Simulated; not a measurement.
# Zr2Si: a trial structure relaxed, part 2 of 2

The task: take a trial cell of Zr2Si to zero force and stress.

DFT PBE, scalar-relativistic, plane waves, PAW.

## (5) Full relaxation

The end of the coarse run is made exact in the group found at a tolerance of 0.06 Å and reduced to its primitive cell.

input.yaml

```yaml
crystal:
  lattice:
    - [3.672323189, 0.0, 0.0]
    - [0.0, 3.672323189, 0.0]
    - [0.0, 0.0, 5.1443918072]
  atoms:
    - { symbol: Zr, position: [0.0, 0.0, 0.0] }
    - { symbol: Zr, position: [0.5, 0.5, 0.5] }
    - { symbol: Si, position: [0.5, 0.5, 0.0] }
basis:
  ecutwfc: 420
kpoints:
  mp_grid: { grid: [12, 12, 10] }
hamiltonian:
  xc: pbe
scf:
  occupations: { method: gaussian, width: 0.1 }
output:
  forces: true
  stress: true
  eigenvalues: true
relax:
  adjacent_minimum: "off"
  f_tol: 0.01
  max_steps: 80
  cell: { stress_tol: 0.05 }
```

Launch:

```sh
$ dft run input.yaml --threads 1 --pin off --max-ram 2560MiB --backend cpu --events-out ev --progress --plain --runs-dir out
```

The log of the run, shortened:

```text
Warning: RAYON_NUM_THREADS=1 ignored (pool sized by the plan → 1); use --threads N
[...]
Pseudopotentials: kind: paw
Pseudopotential: Zr, paw, valence charge 12, recommended cutoff 420 eV (normal), Zr.paw
Pseudopotential: Si, paw, valence charge 4, recommended cutoff 420 eV (normal), Si.paw
Functional definition: PBE
[...]
Crystal: 3 atoms, lattice volume = 69.377 Å³
Basis set: ecut = 420 eV, 1353 PW (Γ), exchange–correlation on 50×50×72 points (8 copies of the dense FFT grid, shifted against one another)
Bands: 18, of which v1, the nominal top of the filled ones, is band 14 counted from 1 (13 counted from 0)
Symmetry: 16 space group operations
Space group: P4/mmm (ITA 123), of the structure as read, at distance tolerance 4.1e-5 Å
k-points: 168 of 1440
[...]
SCF iter   1: F=—  HF=-9003.968544 eV  |F-HF|=—  |Δ(HF+E_count)|=         —  Δρ=6.59e-3  dr2=7.72e-2  ethr=1.77e-3  ⟨swp⟩=5.0  Hψ=14386  notcnv=0
[...]
--- Stress (GPa, compression-positive) ---
       -0.006585       0.000000       0.000000
        0.000000      -0.006585       0.000000
        0.000000       0.000000      -0.004214
  P = ⅓ Tr σ = -0.0058 GPa (-0.058 kbar)
--- Band table (eV; the first three rows and the last of 168) ---
  k-point 0: bands = ["-38.2743", "-37.9088", "-16.3470", "-16.2233", "-16.2233", "-15.9233", "-15.9040", "-15.9040", "1.6627", "8.0988", "9.0125", "9.5349", "11.2073", "11.2073", "11.5219", "11.8597", "12.0580", "12.2962"]
[...]
--- Relaxed structure (3 steps of the walk, 3 accepted, 1 SCFs on fresh bases) ---
  F+E_penalty+E_count = -9003.95835000 eV   max|allowed force component| = 1.972e-31 eV/Å   (the final SCF, on the basis selected at the relaxed cell)
  cell:  # Å, volume = 69.2717 Å³
    - [3.6734786067956073, 5.378891611408595e-36, 0.0]
    - [5.378891611408595e-36, 3.6734786067956073, 0.0]
    - [0.0, 0.0, 5.133352847286473]
  atoms:
    - { symbol: Zr, position: [-3.158276200431997e-37, -4.2679408113945916e-38, 0.0] }
    - { symbol: Zr, position: [0.5, 0.5, 0.5] }
    - { symbol: Si, position: [0.5, 0.5, 0.0] }
```

It took 34 s on 1 thread of Intel Xeon Platinum 8488C (Sapphire Rapids), shared host; peak memory 0.62 GiB.

The steps of the relaxation:

```csv
step,energy from step 1 (eV/cell),largest force component (eV/Å),pressure (GPa),volume (Å³)
1,0.0000,0.0000,-0.17,69.38
2,-0.0002,0.0000,0.15,69.17
3,-0.0003,0.0000,-0.01,69.27
4,-0.0003,0.0000,-0.01,69.27
```

Step 1 is the start. Step 4 repeats the geometry before it on a plane-wave basis chosen anew for that cell, so its energy need not be comparable with the rows above.

|  | before | after | change |
| --- | --- | --- | --- |
| a (Å) | 3.672 | 3.673 | 0.0 % |
| b (Å) | 3.672 | 3.673 | 0.0 % |
| c (Å) | 5.144 | 5.133 | -0.2 % |
| volume (Å³/atom) | 23.13 | 23.09 | -0.2 % |
| shortest distance (Å) | 2.572 | 2.567 | -0.2 % |
| space group (0.01 Å) | P4/mmm | P4/mmm | same |

Forces and stress were held to the start's 16 operations: a distortion of lower symmetry was not tested.

## (6) Variant: mp_grid.grid [6, 6, 5], f_tol 0.02, max_displacement 0.1, accuracy high, ecutwfc left out

input.yaml, as its differences from that of step 5:

```diff
@@ -9,6 +9,4 @@
     - { symbol: Si, position: [0.5, 0.5, 0.0] }
-basis:
-  ecutwfc: 420
 kpoints:
-  mp_grid: { grid: [12, 12, 10] }
+  mp_grid: { grid: [6, 6, 5] }
 hamiltonian:
@@ -19,8 +17,10 @@
   forces: true
+  eigenvalues: true
   stress: true
-  eigenvalues: true
 relax:
   adjacent_minimum: "off"
-  f_tol: 0.01
+  f_tol: 0.02
   max_steps: 80
   cell: { stress_tol: 0.05 }
+  max_displacement: 0.1
+accuracy: high
```

Launch:

```sh
$ dft run input.yaml --threads 1 --pin off --max-ram 2560MiB --backend cpu --events-out ev --progress --plain --runs-dir out
```

The log of the run, shortened:

```text
Warning: RAYON_NUM_THREADS=1 ignored (pool sized by the plan → 1); use --threads N
[...]
Pseudopotentials: kind: paw
Pseudopotential: Zr, paw, valence charge 12, recommended cutoff 420 eV (normal), Zr.paw
Pseudopotential: Si, paw, valence charge 4, recommended cutoff 420 eV (normal), Si.paw
Functional definition: PBE
[...]
Crystal: 3 atoms, lattice volume = 69.377 Å³
Basis set: ecut = 420 eV, 1353 PW (Γ), exchange–correlation on 60×60×90 points (8 copies of the dense FFT grid, shifted against one another)
Bands: 18, of which v1, the nominal top of the filled ones, is band 14 counted from 1 (13 counted from 0)
Symmetry: 16 space group operations
Space group: P4/mmm (ITA 123), of the structure as read, at distance tolerance 4.1e-5 Å
k-points: 30 of 180
[...]
SCF iter   1: F=—  HF=-9003.966806 eV  |F-HF|=—  |Δ(HF+E_count)|=         —  Δρ=6.41e-3  dr2=7.15e-2  ethr=1.77e-3  ⟨swp⟩=5.0  Hψ=2563  notcnv=0
[...]
--- Stress (GPa, compression-positive) ---
        0.004033       0.000000       0.000000
        0.000000       0.004033       0.000000
        0.000000       0.000000      -0.004387
  P = ⅓ Tr σ = 0.0012 GPa (0.012 kbar)
--- Band table (eV; the first three rows and the last of 30) ---
  k-point 0: bands = ["-38.2796", "-37.8842", "-16.3505", "-16.2253", "-16.2253", "-15.9001", "-15.8833", "-15.8833", "1.6612", "8.1065", "9.0168", "9.5294", "11.2164", "11.2164", "11.5204", "11.8722", "12.0589", "12.3038"]
[...]
--- Relaxed structure (3 steps of the walk, 3 accepted, 1 SCFs on fresh bases) ---
  F+E_penalty+E_count = -9003.95668951 eV   max|allowed force component| = 6.081e-30 eV/Å   (the final SCF, on the basis selected at the relaxed cell)
  cell:  # Å, volume = 69.2360 Å³
    - [3.671510884956356, -2.151556644563438e-35, 0.0]
    - [-2.151556644563438e-35, 3.671510884956356, 0.0]
    - [0.0, 0.0, 5.13620196454112]
  atoms:
    - { symbol: Zr, position: [6.06047595218032e-37, -8.429183102504319e-38, 0.0] }
    - { symbol: Zr, position: [0.5, 0.5, 0.49999999999999994] }
    - { symbol: Si, position: [0.5, 0.5, 0.0] }
```

It took 6.8 s on 1 thread of Intel Xeon Platinum 8488C (Sapphire Rapids), shared host; peak memory 0.5 GiB.

```csv
run,ending,energy change,pressure (GPa),gap (eV),force (eV/Å),cycles,time
step 5,converged,0,0.0,0.00,0.00,-,34 s
variant,converged,+0.6 meV/atom,0.0,0.00,0.00,-,6.8 s
```

Changing the k-point mesh, convergence setting, walk settings and accuracy level moves the energy by +0.6 meV/atom.

## (7) What came out

This closing draws on all 2 parts. Changes of volume or cell count from the first structure of part 1.

| quantity | value |
| --- | --- |
| symmetry at the end (tolerance 0.05 Å) | space group P4/mmm (No. 123) |
| conventional cell | a = 3.673 Å, b = 3.673 Å, c = 5.133 Å, α = 90.00°, β = 90.00°, γ = 90.00° |
| volume | 23.09 Å³/atom |
| energy over the elements | -0.16 eV/atom |
| gap on the mesh | none (metal) |

**Reading.** The space group P4/mmm (No. 123) is kept, and the volume per atom grows by 114.5 % from the first guess. It lies below the elements, which doesn't yet make it stable: competing phases were not computed in this session. No finished test with a distortion of lower symmetry is shown, so the end may be a saddle point. Other magnetic orders were not searched.
